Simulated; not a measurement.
Predict the output of the script below (Python API).

Script `c2h5gen.py`:
```python
"""Atomisation energy of C2H5GeN at the given geometry."""

from collections import Counter
import logging
import sys

import dft as az

logging.basicConfig(stream=sys.stdout, format="%(levelname)s %(message)s")
log = logging.getLogger("calc")
log.setLevel(logging.INFO)

BASIS = "def2-TZVP"
XC = "HF"


def total_energy(molecule, charge=0, unpaired=0):
    calc = molecule.calculation().basis(gaussian=BASIS).functional(XC)
    if charge:
        calc = calc.charge(charge)
    if unpaired:
        calc = calc.spin("collinear", total=unpaired)
    report = calc.run(threads=1).report
    if report["published_state_doubts"]:
        print("  doubts:", report["published_state_doubts"])
    return report["free_energy_ev"]


def main() -> None:
    geometry_ang = [
        ("C", (-0.6344, 0.7974, -0.715)),
        ("Ge", (-0.1017, -0.3707, 0.6772)),
        ("C", (1.5534, -1.0989, 0.2021)),
        ("N", (2.6892, -1.5372, -0.0703)),
        ("H", (0.06, 1.6528, -0.8599)),
        ("H", (-1.6695, 1.2877, -0.4583)),
        ("H", (-0.7438, 0.2869, -1.6779)),
        ("H", (-1.0943, -1.4934, 0.8312)),
        ("H", (0.0296, 0.4291, 2.0538)),
    ]
    c2h5gen = az.Crystal.molecule()
    for symbol, xyz in geometry_ang:
        c2h5gen = c2h5gen.atom(symbol, xyz)

    # unpaired electrons of the ground-state atoms
    unpaired = {"C": 2, "Ge": 2, "N": 3, "H": 1}
    counts = Counter(site.symbol for site in c2h5gen.cartesian_sites)
    atom_energy = {s: total_energy(az.Crystal.molecule().atom(s, (0, 0, 0)), 0, unpaired[s]) for s in counts}
    whole = total_energy(c2h5gen, 0, 0)
    for s, e in atom_energy.items():
        log.info(f"{s:2s} x{counts[s]}  {e:14.5f} eV")
    log.info(f"C2H5GeN: {whole:.5f} eV")
    split = sum(counts[s] * e for s, e in atom_energy.items()) - whole
    log.info(f"atomisation energy (no zero-point term): {split:.3f} eV, {split / sum(counts.values()):.3f} eV an atom")


if __name__ == "__main__":
    main()
```

```console
$ python c2h5gen.py
INFO C  x2     -1025.66459 eV
INFO Ge x1    -56472.36139 eV
INFO N  x1     -1480.37413 eV
INFO H  x5       -13.60052 eV
INFO C2H5GeN: -60095.70306 eV
INFO atomisation energy (no zero-point term): 23.636 eV, 2.626 eV an atom
```

23.636 eV from the electronic energies, without the zero-point term.

Caveats:
- Total energies depend on the basis set; only differences at equal settings carry meaning.
- The geometry is a force-field or estimated start, not a minimum of this method, and the basis set is short of its limit. All parts are taken at fixed geometry, without zero-point energy.
- Hartree-Fock leaves correlation out, so bond, atomisation and ionisation energies come out well too low.
- It ran for 3.2 s on 1 thread of Arm Neoverse V1, with other jobs on the host, peak memory 0.35 GiB.

(Lines on the test bed's own set-up are left out of the output.)
